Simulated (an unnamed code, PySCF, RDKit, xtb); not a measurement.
# CuAlSO: a search for the lowest isomer, part 2 of 2

Only the formula CuAlSO is given. Aim: find the structure of lowest free energy at 298.15 K, then its properties.

xtb, the unnamed code and PySCF; isolated molecules. The steps go on from the part before.

### Step 12. Putting it together

Energies in kcal/mol from c740; G adds the thermal terms to the CCSD(T)/def2-TZVP energy. The columns left of the relaxed level are at the tight-binding geometries.

```
label              SMILES     spin  HF/STO-3G  r2SCAN-D4/def2-SVP  PBE0-D3(BJ)/pcseg-1  HF/def2-TZVP  MP2/def2-TZVP  CCSD(T)/def2-TZVP     G  share at equilibrium     T1
 c740    [S-][Al+][O][Cu]  singlet        0.0                 0.0                  0.0           0.0            0.0                0.0   0.0               100.0 %  0.031
c377a  [O][Al]1[S][Cu]1 ‡  singlet       47.9                 5.4                  5.7          20.8            6.8                8.1   8.1               < 0.1 %  0.028
c213b  [O]1[Al][S][Cu]1 ‡  triplet     -131.5                 6.3                 10.6           9.1           74.5               25.4  26.0               < 0.1 %  0.065
```

‡ marks the bonded skeleton alone, with all bonds drawn single: no Lewis structure was assigned that passes a check against the bond lengths.

Lowest found: c740, `[S-][Al+][O][Cu]`, a singlet of point group Cs. Bond lengths: Al1–O3 1.667 Å, Cu2–O3 1.800 Å, Al1–S4 2.016 Å. Angles: Al1–O3–Cu2 134.3°, O3–Al1–S4 179.0°.

```xyz
4

Al    0.2186    0.0049   -0.7067
Cu   -0.3405   -0.0076    2.4405
O     0.6128    0.0128    0.9132
S    -0.2910   -0.0052   -2.6574
```

### Step 13. Density, orbitals and dipole (PBE0/def2-TZVPD)

Contents of input.yaml:

```yaml
crystal:
  periodic: [false, false, false]
  atoms:
    - {symbol: Al, position_ang: [0.218570, 0.004932, -0.706650]}
    - {symbol: Cu, position_ang: [-0.340513, -0.007577, 2.440533]}
    - {symbol: O, position_ang: [0.612790, 0.012815, 0.913249]}
    - {symbol: S, position_ang: [-0.290958, -0.005198, -2.657447]}
basis:
  gaussian:
    orbitals: def2-TZVPD
output: {forces: true, orbitals: {seedname: orbitals}}
magnetization:
  spin_polarized: false
  initial_magnetization: 0
hamiltonian:
  xc: {name: PBE0}
```

The run is started by

```console
dft run input.yaml --threads 1 --pin off --max-ram 2610MiB --events-out events.jsonl --progress --plain --runs-dir runs
```

Log, cut to the lines that bear on the results:

```text
Warning: RAYON_NUM_THREADS=1 ignored (pool sized by the plan → 1); use --threads N
Functional definition: PBE0
  name "PBE0"
[...]
1341 factors; their error is unknown
[...]
mean field -64107.87082747 eV, -2355.9207990339 hartree, gradient 2.3e-5 eV, S^2 0.000000; 0 other end points of the search recorded, 0 dependent functions left out
[...]
reference -64107.87086969 eV, -2355.9208005855 hartree; 33, 33 occupied and 144, 144 virtual orbitals, 1341 factors
Total energy: -64107.87086969 eV, -2355.9208005855 hartree
Atom 0 at     0.218570     0.004932    -0.706650 Å, force     0.080097     0.001688     0.377786 eV/Å
Atom 1 at    -0.340513    -0.007577     2.440533 Å, force     0.141548     0.003017    -0.184431 eV/Å
Atom 2 at     0.612790     0.012815     0.913249 Å, force    -0.251531    -0.005274    -0.245547 eV/Å
Atom 3 at    -0.290958    -0.005198    -2.657447 Å, force     0.029886     0.000569     0.052192 eV/Å
Dipole moment:    -0.253806    -0.005842     1.871070 e Å
```

It took 12 s on 1 thread of Arm Neoverse V1, shared host.

### Step 14. Frequencies after a tight-binding relaxation (GFN2-xTB)

Contents of start.xyz:

```xyz
4
c740
Al     0.218570     0.004932    -0.706650
Cu    -0.340513    -0.007577     2.440533
O      0.612790     0.012815     0.913249
S     -0.290958    -0.005198    -2.657447
```

The run is started by

```console
xtb start.xyz --gfn 2 --ohess tight
```

Log, cut to the lines that bear on the results:

```text
* xtb version 6.7.1
[...]
          :  # basis functions                  34          :
[...]
          :  # electrons                        26          :
[...]
          :  Hamiltonian                  GFN2-xTB          :
[...]
          :  net charge                          0          :
          :  unpaired electrons                  0          :
[...]
   *** convergence criteria satisfied after 15 iterations ***
[...]
   *** GEOMETRY OPTIMIZATION CONVERGED AFTER 16 ITERATIONS ***
[...]
   *** convergence criteria satisfied after 3 iterations ***
[...]
         ::                     SUMMARY                     ::
         :::::::::::::::::::::::::::::::::::::::::::::::::::::
         :: total energy             -12.354474977556 Eh    ::
         :: gradient norm              0.000020488351 Eh/a0 ::
         :: HOMO-LUMO gap              2.128795902329 eV    ::
         ::.................................................::
         :: SCC energy               -12.400947015577 Eh    ::
         :: -> isotropic ES            0.071975135188 Eh    ::
         :: -> anisotropic ES          0.010674424302 Eh    ::
         :: -> anisotropic XC         -0.013937035203 Eh    ::
         :: -> dispersion             -0.002810716301 Eh    ::
         :: repulsion energy           0.046472038021 Eh    ::
         :: add. restraining           0.000000000000 Eh    ::
         :: total charge               0.000000000000 e     ::
         :::::::::::::::::::::::::::::::::::::::::::::::::::::
[...]
        13        2.0000           -0.3393195              -9.2334 (HOMO)
        14                         -0.2610877              -7.1046 (LUMO)
[...]
     #   Z          covCN         q      C6AA      α(0)
     1  13          1.605     0.366   192.402    34.033
     2  29          0.785     0.510   145.065    27.683
     3   8          1.495    -0.484    22.687     6.423
     4  16          0.844    -0.393   156.234    21.142
[...]
molecular dipole:
                 x           y           z       tot (Debye)
 q only:        0.067       0.001       3.296
   full:        0.086       0.001       4.229      10.752
molecular quadrupole (traceless):
[...]
          | TOTAL ENERGY              -12.354474977557 Eh   |
          | TOTAL ENTHALPY            -12.342120397354 Eh   |
          | TOTAL FREE ENERGY         -12.377791014960 Eh   |
          | GRADIENT NORM               0.000020554388 Eh/α |
[...]
```

### Step 15. Electronic excitations (TD-CAM-B3LYP/def2-SVPD)

An in-house driver calls PySCF's response routines at TD-CAM-B3LYP/def2-SVPD; it has no typed input.

Log:

```text
coarse grid: 25288 points
cycle   1  E = -2355.6176017712  dE =  1.321e-01  |g| = 1.620e+00  |ddm| = 3.681e+00
cycle   2  E = -2354.4660201631  dE =  1.152e+00  |g| = 2.811e+00  |ddm| = 5.810e+00
cycle   3  E = -2355.9946984193  dE = -1.529e+00  |g| = 5.252e-01  |ddm| = 4.690e+00
cycle   4  E = -2356.0437839891  dE = -4.909e-02  |g| = 2.078e-01  |ddm| = 9.774e-01
cycle   5  E = -2356.0509565948  dE = -7.173e-03  |g| = 3.915e-02  |ddm| = 2.931e-01
cycle   6  E = -2356.0514403338  dE = -4.837e-04  |g| = 1.197e-02  |ddm| = 7.087e-02
cycle   7  E = -2356.0515359313  dE = -9.560e-05  |g| = 4.812e-03  |ddm| = 2.904e-02
cycle   8  E = -2356.0515583477  dE = -2.242e-05  |g| = 2.274e-03  |ddm| = 1.804e-02
cycle   9  E = -2356.0515628269  dE = -4.479e-06  |g| = 9.857e-04  |ddm| = 1.034e-02
final grid: 47888 points
cycle  10  E = -2356.0515380137  dE = -5.479e-07  |g| = 1.097e-03  |ddm| = 6.238e-03
cycle  11  E = -2356.0515377755  dE =  2.382e-07  |g| = 2.300e-03  |ddm| = 3.861e-03
cycle  12  E = -2356.0515384745  dE = -6.990e-07  |g| = 2.943e-04  |ddm| = 3.218e-03
cycle  13  E = -2356.0515385711  dE = -9.658e-08  |g| = 1.683e-04  |ddm| = 2.217e-03
cycle  14  E = -2356.0515385895  dE = -1.842e-08  |g| = 7.321e-05  |ddm| = 1.171e-03
cycle  15  E = -2356.0515385910  dE = -1.436e-09  |g| = 5.110e-06  |ddm| = 1.926e-04
cycle  16  E = -2356.0515385910  dE = -5.548e-11  |g| = 1.913e-06  |ddm| = 3.333e-05
converged SCF energy = -2356.0515385910

Static polarisability (au): isotropic 74.673, principal 61.881 63.298 98.841

Singlet excitations
state   eV       nm        f      main configurations
  1   2.4294    510.3   0.00403   H-4->L 0.73, H->L 0.12, H-8->L 0.10
  2   2.4840    499.1   0.00522   H-3->L 0.65, H-1->L 0.14, H-5->L 0.08
  3   2.5740    481.7   0.01140   H-5->L 0.50, H-2->L 0.32, H-3->L 0.12
  4   2.7640    448.6   0.00005   H-6->L 0.93
  5   2.7649    448.4   0.00009   H-7->L 0.93
  6   2.9929    414.3   0.01068   H->L 0.71, H->L+1 0.15, H-4->L 0.09
  7   3.0122    411.6   0.01013   H-1->L 0.69, H-1->L+1 0.15, H-3->L 0.12
  8   4.0533    305.9   0.02485   H->L+1 0.77, H->L 0.16

Triplet excitations (Tamm-Dancoff, eV): 1.7815 2.0144 2.0954
```

The roots found:

```csv
excited state,energy (eV),strength
1,2.429,0.0040
2,2.484,0.0052
3,2.574,0.0114
4,2.764,0.0001
5,2.765,0.0001
6,2.993,0.0107
7,3.012,0.0101
8,4.053,0.0249
```

### Step 16. NMR shieldings (GIAO PBE0/pcSseg-1)

An in-house driver calls PySCF's response routines at GIAO PBE0/pcSseg-1; it has no typed input.

Log:

```text
coarse grid: 25288 points
cycle   1  E = -2351.1448913154  dE =  4.236e+00  |g| = 5.680e+00  |ddm| = 3.454e+00
cycle   2  E = -2324.0829733595  dE =  2.706e+01  |g| = 1.375e+01  |ddm| = 1.006e+01
cycle   3  E = -2353.8759421610  dE = -2.979e+01  |g| = 4.694e+00  |ddm| = 8.589e+00
cycle   4  E = -2344.0761872685  dE =  9.800e+00  |g| = 3.789e+00  |ddm| = 4.925e+00
cycle   5  E = -2354.7300595144  dE = -1.065e+01  |g| = 1.999e+00  |ddm| = 5.353e+00
cycle   6  E = -2355.4557044844  dE = -7.256e-01  |g| = 1.133e+00  |ddm| = 1.736e+00
cycle   7  E = -2355.6321776387  dE = -1.765e-01  |g| = 2.976e-01  |ddm| = 8.379e-01
cycle   8  E = -2355.6430626083  dE = -1.088e-02  |g| = 1.873e-01  |ddm| = 5.425e-01
cycle   9  E = -2355.6547613386  dE = -1.170e-02  |g| = 3.871e-02  |ddm| = 2.363e-01
cycle  10  E = -2355.6549896596  dE = -2.283e-04  |g| = 1.225e-02  |ddm| = 3.026e-02
cycle  11  E = -2355.6550480209  dE = -5.836e-05  |g| = 2.228e-03  |ddm| = 1.980e-02
cycle  12  E = -2355.6550496566  dE = -1.636e-06  |g| = 1.194e-03  |ddm| = 3.490e-03
final grid: 47888 points
cycle  13  E = -2355.6550520411  dE =  4.753e-07  |g| = 2.747e-03  |ddm| = 2.063e-03
cycle  14  E = -2355.6550483131  dE =  3.728e-06  |g| = 7.405e-03  |ddm| = 4.099e-03
cycle  15  E = -2355.6550527604  dE = -4.447e-06  |g| = 3.527e-04  |ddm| = 2.483e-03
cycle  16  E = -2355.6550528022  dE = -4.184e-08  |g| = 1.049e-04  |ddm| = 4.490e-04
cycle  17  E = -2355.6550528041  dE = -1.862e-09  |g| = 4.294e-05  |ddm| = 1.111e-04
cycle  18  E = -2355.6550528044  dE = -3.906e-10  |g| = 2.933e-05  |ddm| = 7.071e-05
converged SCF energy = -2355.6550528044

GIAO shielding tensors (ppm)
atom      isotropic    diamagn.    paramagn.     s11        s22        s33       span
  0 Al     411.626     798.176    -386.550    216.389    217.445    801.042    584.653
  1 Cu     938.318    2403.449   -1465.131    193.215    221.313   2400.426   2207.212
  2 O      388.831     391.791      -2.961    263.009    388.261    515.222    252.213
  3 S      915.651    1058.445    -142.794    832.702    853.755   1060.494    227.792
```

Isotropic shieldings, averaged over atoms that the bond graph makes equivalent (absolute, not shifts):

```
atoms  shielding (ppm)
  Al1            411.6
  Cu2            938.3
   O3            388.8
   S4            915.7
```

### Step 17. The cation at the same geometry (PBE0/def2-TZVPD)

input.yaml: that of step 13 with these lines changed.

```diff
@@ -10,7 +10,7 @@
     orbitals: def2-TZVPD
-output: {forces: true, orbitals: {seedname: orbitals}}
+total_charge: 1
+hamiltonian:
+  xc: pbe0
 magnetization:
-  spin_polarized: false
-  initial_magnetization: 0
-hamiltonian:
-  xc: {name: PBE0}
+  spin_polarized: true
+  initial_magnetization: 1
```

The run is started by

```console
dft run input.yaml --threads 1 --pin off --max-ram 2610MiB --events-out events.jsonl --progress --plain --runs-dir runs
```

Log:

```text
Warning: RAYON_NUM_THREADS=1 ignored (pool sized by the plan → 1); use --threads N
[... 2 set-up lines as earlier in the session ...]
  parameter a = 0.25
  parameter kappa = 0.804
  parameter beta = 0.06672455060314922
  exchange = (1 - a)*pbe_x(kappa = kappa, mu = beta*pi^2/3) + a*exact_x
  correlation = pbe_c(beta = beta)
1341 factors; their error is unknown
mean field evaluation 1: about -64070.9169 eV, gradient 1.1e2 eV
mean field evaluation 2: about -62749.1948 eV, gradient 4.4e2 eV
mean field evaluation 4: about -64095.9564 eV, gradient 3.0e1 eV
mean field evaluation 8: about -64099.3114 eV, gradient 1.8e0 eV
mean field evaluation 16: about -64099.4832 eV, gradient 1.0e-2 eV
mean field evaluation 32: about -64099.4832 eV, gradient 2.0e-5 eV
mean field evaluation 64: about -64098.3099 eV, gradient 9.5e0 eV
mean field -64099.48323490 eV, -2355.6125606922 hartree, gradient 2.7e-6 eV, S^2 0.755710; 7 other end points of the search recorded, 0 dependent functions left out
reference -64099.48327608 eV, -2355.6125622058 hartree; 33, 32 occupied and 144, 145 virtual orbitals, 1341 factors
Total energy: -64099.48327608 eV, -2355.6125622058 hartree
```

Wall time 2.3 min (1 thread of Arm Neoverse V1, shared host); peak memory 0.88 GiB.

Difference from the parent: 8.39 eV.

### Step 18. The anion at the same geometry (PBE0/def2-TZVPD)

Contents of input.yaml:

```yaml
basis:
  gaussian: {orbitals: def2-TZVPD}
crystal:
  periodic: [false, false, false]
  atoms:
    - {symbol: Al, position_ang: [0.218570, 0.004932, -0.706650]}
    - {symbol: Cu, position_ang: [-0.340513, -0.007577, 2.440533]}
    - {symbol: O, position_ang: [0.612790, 0.012815, 0.913249]}
    - {symbol: S, position_ang: [-0.290958, -0.005198, -2.657447]}
scf: {lower_state_search: "off"}
total_charge: -1
magnetization: {spin_polarized: true, initial_magnetization: 1}
hamiltonian: {xc: pbe0}
```

The run is started by

```console
dft run input.yaml --threads 1 --pin off --max-ram 2610MiB --events-out events.jsonl --progress --plain --runs-dir runs
```

Log, cut to the lines that bear on the results:

```text
Warning: RAYON_NUM_THREADS=1 ignored (pool sized by the plan → 1); use --threads N
[... 2 set-up lines as earlier in the session ...]
[...]
1341 factors; their error is unknown
[...]
mean field -64109.71873627 eV, -2355.9887084299 hartree, gradient 2.0e-6 eV, S^2 0.754437; 0 other end points of the search recorded, 0 dependent functions left out
reference -64109.71877187 eV, -2355.9887097379 hartree; 34, 33 occupied and 143, 144 virtual orbitals, 1341 factors
Total energy: -64109.71877187 eV, -2355.9887097379 hartree
Checks for a lower state left out: stability, starts, cluster_reference, orbital_swaps, neighbouring_geometries, increment
```

It took 12 s on 1 thread of Arm Neoverse V1, shared host; peak memory 0.51 GiB.

Parent less the species with the added electron: 1.85 eV.

### Step 19. The triplet at the same geometry (PBE0/def2-TZVPD)

Contents of input.yaml:

```yaml
crystal:
  periodic: [false, false, false]
  atoms:
    - {symbol: Al, position_ang: [0.218570, 0.004932, -0.706650]}
    - {symbol: Cu, position_ang: [-0.340513, -0.007577, 2.440533]}
    - {symbol: O, position_ang: [0.612790, 0.012815, 0.913249]}
    - {symbol: S, position_ang: [-0.290958, -0.005198, -2.657447]}
basis:
  gaussian: {orbitals: def2-TZVPD}
magnetization: {spin_polarized: true, initial_magnetization: 2}
hamiltonian: {xc: pbe0}
```

The run is started by

```console
dft run input.yaml --threads 1 --pin off --max-ram 2610MiB --events-out events.jsonl --progress --plain --runs-dir runs
```

Log, cut to the lines that bear on the results:

```text
Warning: RAYON_NUM_THREADS=1 ignored (pool sized by the plan → 1); use --threads N
[... 7 set-up lines as earlier in the session ...]
1341 factors; their error is unknown
mean field evaluation 1: about -64091.9389 eV, gradient 6.6e1 eV
mean field evaluation 2: about -62656.3183 eV, gradient 4.2e2 eV
mean field evaluation 4: about -64103.3801 eV, gradient 1.7e1 eV
mean field evaluation 8: about -64103.3794 eV, gradient 1.7e1 eV
mean field evaluation 16: about -64105.9549 eV, gradient 3.3e-4 eV
mean field evaluation 32: about -64105.8827 eV, gradient 4.7e-1 eV
mean field -64105.95487111 eV, -2355.8503889366 hartree, gradient 4.5e-6 eV, S^2 2.005979; 8 other end points of the search recorded, 0 dependent functions left out
reference -64105.95491336 eV, -2355.8503904893 hartree; 34, 32 occupied and 143, 145 virtual orbitals, 1341 factors
Total energy: -64105.95491336 eV, -2355.8503904893 hartree
```

Wall time 95 s (1 thread of Arm Neoverse V1, shared host); peak memory 0.89 GiB.

It lies 1.92 eV above the singlet.

### Step 20. Stability of the closed-shell solution (PBE0/def2-SVP)

Contents of job.py:

```python
from pyscf import gto, dft

system = gto.Mole()
system.atom = '''
Al     0.218570     0.004932    -0.706650
Cu    -0.340513    -0.007577     2.440533
O      0.612790     0.012815     0.913249
S     -0.290958    -0.005198    -2.657447
'''
system.max_memory = 1860
system.charge = 0
system.verbose = 3
system.spin = 0
system.basis = 'def2-svp'
system.build()

mf = dft.RKS(system)
mf.xc = 'pbe0'
mf = mf.density_fit(auxbasis='def2-universal-jkfit')
mf.grids.level = 3
mf.max_cycle = 100
mf.kernel()
if not mf.converged:
    mf = mf.newton().run(mf.mo_coeff, mf.mo_occ)

etot = mf.e_tot
print('Final energy', etot)
mo_i, mo_e, stable_i, stable_e = mf.stability(internal=True, external=True, return_status=True)
print('stable: internal', stable_i, 'external', stable_e)
```

The run is started by

```console
OMP_NUM_THREADS=1 python job.py
```

Log:

```text
converged SCF energy = -2355.3568518319
Final energy -2355.3568518319003
<class 'pyscf.df.df_jk.DFRKS'> wavefunction is stable in the internal stability analysis
<class 'pyscf.df.df_jk.DFRKS'> wavefunction is stable in the real -> complex stability analysis
<class 'pyscf.df.df_jk.DFRKS'> wavefunction is stable in the RHF/RKS -> UHF/UKS stability analysis
stable: internal True external True
```

### Step 21. Results

What follows sums up all 2 parts.

| quantity | value |
| --- | --- |
| lowest structure found | [S-][Al+][O][Cu], singlet, Cs |
| next finalist | [O][Al]1[S][Cu]1 ‡, singlet, 8.1 kcal/mol higher in G |
| share at equilibrium, among the finalists | 100.0 % |
| funnel | 25 starts, 10 minima at GFN2-xTB, 7 screening runs, 3 relaxed, 3 ranked |
| harmonic wavenumbers, lowest and highest (PBE0-D3(BJ)/pcseg-1) | 30 and 1033 cm⁻¹ |
| rotational constants, same geometry | 1.104, 0.02804, 0.02734 cm⁻¹ |
| dipole moment (PBE0/def2-TZVPD) | 9.07 D |
| HOMO energy (PBE0/def2-TZVPD) | -6.33 eV |
| LUMO energy (PBE0/def2-TZVPD) | -3.51 eV |
| HOMO–LUMO gap (PBE0/def2-TZVPD) | 2.83 eV |
| lowest excitation (TD-CAM-B3LYP/def2-SVPD) | 2.43 eV (f = 0.004) |
| lowest triplet excitation, same level, Tamm-Dancoff | 1.78 eV |
| vertical ionisation energy | 8.39 eV |
| vertical electron affinity | 1.85 eV |
| vertical triplet less singlet | +1.92 eV |

The search ends on `[S-][Al+][O][Cu]`. The margin of 8.1 kcal/mol over the next finalist is beyond the usual error of the last level; it says nothing of structures that weren't ranked. r2SCAN-D4/def2-SVP, PBE0-D3(BJ)/pcseg-1, HF/def2-TZVP and MP2/def2-TZVP already put its bonding pattern lowest among the structures in one piece; HF/STO-3G favours the triplet [O]1[Al][S][Cu]1 ‡. A large T1 diagnostic among the finalists warns that one reference determinant may not suffice. It concerns: the winner; the finalist [O][Al]1[S][Cu]1 ‡ (singlet); the finalist [O]1[Al][S][Cu]1 ‡ (triplet). The search is not exhaustive (a finite list of starts, one conformer a finalist), so a lower isomer can't be ruled out.

‡ marks the bonded skeleton alone, with all bonds drawn single: no Lewis structure was assigned that passes a check against the bond lengths.
